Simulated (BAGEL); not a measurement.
# C2H5AlF (SMILES [CH2][Al]([CH3])[F]) at ROHF/6-31G(d) (density fitting with qzvpp-jkfit, spherical functions)

What is the energy change on altering one bond length of C2H5AlF at ROHF/6-31G* (density fitting with qzvpp-jkfit, spherical functions)? 

The calculation is run with BAGEL 1.2.2.

2 further runs of the same task are left out: 2 set aside as unsound or not needed.

## 1. The structure to begin with

The species is C2H5AlF (9 atoms), meant as a doublet with charge 0. SMILES: `[CH2][Al]([CH3])[F]`. The coordinates come from a PBE0-D4/def2-TZVP relaxation. This is one conformer, not always the lowest.

Bond lengths: C1–Al2 1.918 Å, Al2–C3 1.939 Å, Al2–F4 1.657 Å, C1–H5 1.088 Å, C1–H6 1.089 Å, C3–H7 1.094 Å, C3–H8 1.094 Å, C3–H9 1.093 Å. Some angles: C1–Al2–C3 125.9°, C1–Al2–F4 116.2°, C3–Al2–F4 117.9°, Al2–C1–H5 124.0°, Al2–C1–H6 123.9°, Al2–C3–H7 111.0°, Al2–C3–H8 110.9°, Al2–C3–H9 112.4°, H5–C1–H6 112.2°, H7–C3–H8 106.5°.

## 2. The energy at ROHF/6-31G(d) (density fitting with qzvpp-jkfit, spherical functions)

hf.json

```json
{ "bagel" : [

{
  "title" : "molecule",
  "basis" : "6-31gs.json",
  "df_basis" : "qzvpp-jkfit",
  "angstrom" : "true",
  "geometry" : [
    { "atom" : "C", "xyz" : [      -0.686400,       1.587500,      -0.820000 ] },
    { "atom" : "Al", "xyz" : [      -0.112800,      -0.228700,      -0.596500 ] },
    { "atom" : "C", "xyz" : [       0.607100,      -1.002300,       1.029300 ] },
    { "atom" : "F", "xyz" : [      -0.253200,      -1.209400,      -1.924700 ] },
    { "atom" : "H", "xyz" : [      -1.086800,       1.989200,      -1.748800 ] },
    { "atom" : "H", "xyz" : [      -0.649000,       2.336800,      -0.031000 ] },
    { "atom" : "H", "xyz" : [      -0.009300,      -1.839800,       1.370600 ] },
    { "atom" : "H", "xyz" : [       1.611200,      -1.403400,       0.860100 ] },
    { "atom" : "H", "xyz" : [       0.667900,      -0.276300,       1.843700 ] }
  ]
},

{ "title" : "rohf", "nopen" : 1 },

{ "title" : "print", "file" : "orbitals.molden", "orbitals" : "true" }

]}
```

The basis set 6-31G* is read from a file made from the Basis Set Exchange's data (not shown).

Started as:

```sh
$ BAGEL_NUM_THREADS=1 BAGEL hf.json > hf.out
```

What it wrote:

```text
* using 1 threads per process

  ===============================================================
  ===============================================================

  *** Geometry ***

  { "atom" : "C", "xyz" : [     -1.297108,      2.999940,     -1.549575 ] },
  { "atom" : "Al", "xyz" : [     -0.213161,     -0.432180,     -1.127222 ] },
  { "atom" : "C", "xyz" : [      1.147253,     -1.894072,      1.945095 ] },
  { "atom" : "F", "xyz" : [     -0.478479,     -2.285435,     -3.637156 ] },
  { "atom" : "H", "xyz" : [     -2.053754,      3.759043,     -3.304753 ] },
  { "atom" : "H", "xyz" : [     -1.226432,      4.415912,     -0.058582 ] },
  { "atom" : "H", "xyz" : [     -0.017574,     -3.476718,      2.590059 ] },
  { "atom" : "H", "xyz" : [      3.044727,     -2.652042,      1.625353 ] },
  { "atom" : "H", "xyz" : [      1.262148,     -0.522131,      3.484088 ] },

  Number of auxiliary basis functions:      445

  Since a DF basis is specified, we compute 2- and 3-index integrals:
    o Being stored without compression. Storage requirement is 0.017 GB

  Number of basis functions:       70
  Number of electrons      :       39

    * METHOD: MOLECULE                             0.19

  *** Open-shell HF ***

  === Nuclear Repulsion ===
   144.7222073237

      * DIIS with orbital gradients will be used.

  === ROHF iteration (6-31gs.json) ===
      0       -419.83784420          0.04271453           0.08
      1       -419.97546610          0.02471184           0.08
      2       -420.01166854          0.01472544           0.08
      3       -420.03147894          0.00089845           0.07
      4       -420.03159552          0.00032260           0.08
      5       -420.03160874          0.00003656           0.08
      6       -420.03160920          0.00001127           0.08
      7       -420.03160922          0.00000430           0.08
      8       -420.03160922          0.00000079           0.08
      9       -420.03160922          0.00000032           0.08
     10       -420.03160922          0.00000012           0.08
     11       -420.03160922          0.00000004           0.08
     12       -420.03160922          0.00000001           0.08
     13       -420.03160922          0.00000001           0.08
    * SCF iteration converged.

    * S^2 (ROHF) is 0.7500

    * Permanent dipole moment:
           (   -0.044445,    -0.506878,    -0.596426) a.u.

    * METHOD: ROHF                                 1.21

    * METHOD: PRINT                                0.01

  ===============================================================
```

Wall time 1.6 s (1 thread of Arm Neoverse V1, shared host); peak memory 0.094 GiB.

## 3. The distorted shape at the same level

hf.json

```json
{ "bagel" : [

{
  "title" : "molecule",
  "basis" : "6-31gs.json",
  "df_basis" : "qzvpp-jkfit",
  "angstrom" : true,
  "geometry" : [
    { "atom" : "C", "xyz" : [   -0.665343,    1.734585,   -0.620796 ] },
    { "atom" : "Al", "xyz" : [   -0.091743,   -0.081615,   -0.397296 ] },
    { "atom" : "C", "xyz" : [    0.628157,   -0.855215,    1.228504 ] },
    { "atom" : "F", "xyz" : [   -0.253200,   -1.209400,   -1.924700 ] },
    { "atom" : "H", "xyz" : [   -1.065743,    2.136285,   -1.549596 ] },
    { "atom" : "H", "xyz" : [   -0.627943,    2.483885,    0.168204 ] },
    { "atom" : "H", "xyz" : [    0.011757,   -1.692715,    1.569804 ] },
    { "atom" : "H", "xyz" : [    1.632257,   -1.256315,    1.059304 ] },
    { "atom" : "H", "xyz" : [    0.688957,   -0.129215,    2.042904 ] }
  ]
},
{ "title" : "rohf", "nopen" : 1 },
{ "title" : "print", "file" : "orbitals.molden", "orbitals" : true }

]}
```

The basis set 6-31G* is read from a file made from the Basis Set Exchange's data (not shown).

Started as:

```sh
$ BAGEL_NUM_THREADS=1 BAGEL hf.json > hf.out
```

What it wrote:

```text
* using 1 threads per process

  ===============================================================
  ===============================================================

  *** Geometry ***

  { "atom" : "C", "xyz" : [     -1.257316,      3.277891,     -1.173134 ] },
  { "atom" : "Al", "xyz" : [     -0.173369,     -0.154230,     -0.750781 ] },
  { "atom" : "C", "xyz" : [      1.187045,     -1.616122,      2.321536 ] },
  { "atom" : "F", "xyz" : [     -0.478479,     -2.285435,     -3.637156 ] },
  { "atom" : "H", "xyz" : [     -2.013962,      4.036994,     -2.928312 ] },
  { "atom" : "H", "xyz" : [     -1.186640,      4.693862,      0.317859 ] },
  { "atom" : "H", "xyz" : [      0.022218,     -3.198768,      2.966500 ] },
  { "atom" : "H", "xyz" : [      3.084519,     -2.374091,      2.001794 ] },
  { "atom" : "H", "xyz" : [      1.301940,     -0.244181,      3.860529 ] },

  Number of auxiliary basis functions:      445

  Since a DF basis is specified, we compute 2- and 3-index integrals:
    o Being stored without compression. Storage requirement is 0.017 GB

  Number of basis functions:       70
  Number of electrons      :       39

    * METHOD: MOLECULE                             0.20

  *** Open-shell HF ***

  === Nuclear Repulsion ===
   138.3283543941

      * DIIS with orbital gradients will be used.

  === ROHF iteration (6-31gs.json) ===
      0       -419.79570767          0.04341781           0.08
      1       -419.93321081          0.02749324           0.08
      2       -419.97631587          0.01755083           0.08
      3       -420.00603120          0.00100250           0.08
      4       -420.00619592          0.00037967           0.08
      5       -420.00621636          0.00006786           0.08
      6       -420.00621785          0.00002213           0.08
      7       -420.00621802          0.00000794           0.08
      8       -420.00621802          0.00000148           0.08
      9       -420.00621802          0.00000051           0.08
     10       -420.00621803          0.00000025           0.08
     11       -420.00621803          0.00000009           0.08
     12       -420.00621803          0.00000004           0.08
     13       -420.00621803          0.00000001           0.08
     14       -420.00621803          0.00000000           0.08
    * SCF iteration converged.

    * S^2 (ROHF) is 0.7500

    * Permanent dipole moment:
           (   -0.086249,    -0.790841,    -0.984640) a.u.

    * METHOD: ROHF                                 1.32

    * METHOD: PRINT                                0.01

  ===============================================================
```

Run time: 1.7 s. Hardware: 1 thread of Arm Neoverse V1, shared host; peak memory 0.094 GiB.

## 4. Results

At ROHF/6-31G* (density fitting with qzvpp-jkfit, spherical functions):

| quantity | value |
| --- | --- |
| first shape: total energy | -420.03161 Eh |
| first shape: dipole moment | 1.99 D |
| first shape: ⟨S²⟩ | 0.750 |
| distorted shape: total energy | -420.00622 Eh |
| distorted shape: dipole moment | 3.22 D |
| distorted shape: ⟨S²⟩ | 0.750 |
| energy change with the Al2–F4 bond stretched from 1.657 to 1.906 Å | 0.691 eV |

In words: With the Al2–F4 bond stretched from 1.657 to 1.906 Å the energy rises by 0.69 eV (66.7 kJ/mol). The first shape isn't relaxed at this level, so the change isn't measured from a minimum.
